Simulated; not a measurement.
# WCl6 (WCl6): the cost of one run

Computed with an electronic-structure code (DFT PBE+D3(BJ), scalar-relativistic, plane waves, PAW, unless a step's input says otherwise).

**1. Starting point**

Symmetry: R-3, No. 148, trigonal system. The conventional cell has a = 6.088 Å, b = 6.088 Å, c = 16.680 Å, α = 90.00°, β = 90.00°, γ = 120.00°. Around W (site symmetry -3) lie 6 Cl at 2.24 Å. Cl (site symmetry 1) is surrounded by 1 W at 2.24 Å.

Coordinates:

```
W Cl
1.0
     3.04400    1.75745    5.56000
    -3.04400    1.75745    5.56000
     0.00000   -3.51491    5.56000
W Cl
1 6
Direct
  0.00000 0.00000 0.00000
  0.37500 0.08000 0.78500
  0.78500 0.37500 0.08000
  0.08000 0.78500 0.37500
  0.62500 0.92000 0.21500
  0.21500 0.62500 0.92000
  0.92000 0.21500 0.62500
```

The structure comes from the Crystallography Open Database.

(A quick probe on a coarse mesh, which set the mesh and smearing, is not shown.)

**3. Rough relaxation on the coarse mesh**

File input.yaml:

```yaml
crystal:
  lattice:
    - [3.044, 1.7574542194, 5.56]
    - [-3.044, 1.7574542194, 5.56]
    - [0.0, -3.5149084388, 5.56]
  atoms:
    - { symbol: W, position: [0.0, 0.0, 0.0] }
    - { symbol: Cl, position: [0.375, 0.08, 0.785] }
    - { symbol: Cl, position: [0.785, 0.375, 0.08] }
    - { symbol: Cl, position: [0.08, 0.785, 0.375] }
    - { symbol: Cl, position: [0.625, 0.92, 0.215] }
    - { symbol: Cl, position: [0.215, 0.625, 0.92] }
    - { symbol: Cl, position: [0.92, 0.215, 0.625] }
basis:
  ecutwfc: 420
kpoints:
  mp_grid: { grid: [6, 6, 6] }
hamiltonian:
  xc: pbe
  dispersion: d3bj
scf:
  occupations: { method: gaussian, width: 0.1 }
output:
  forces: true
  stress: true
  eigenvalues: true
relax:
  adjacent_minimum: "off"
  f_tol: 0.05
  max_steps: 70
  cell: { stress_tol: 0.5 }
```

Started as:

```sh
> dft run input.yaml --threads 2 --pin off --max-ram 5120MiB --backend cpu --events-out ev --progress --plain --runs-dir out
```

Q: Estimate wall time and peak memory on 2 threads of Arm Neoverse V2, shared host.

About 32 s, with a peak of 0.56 GiB.
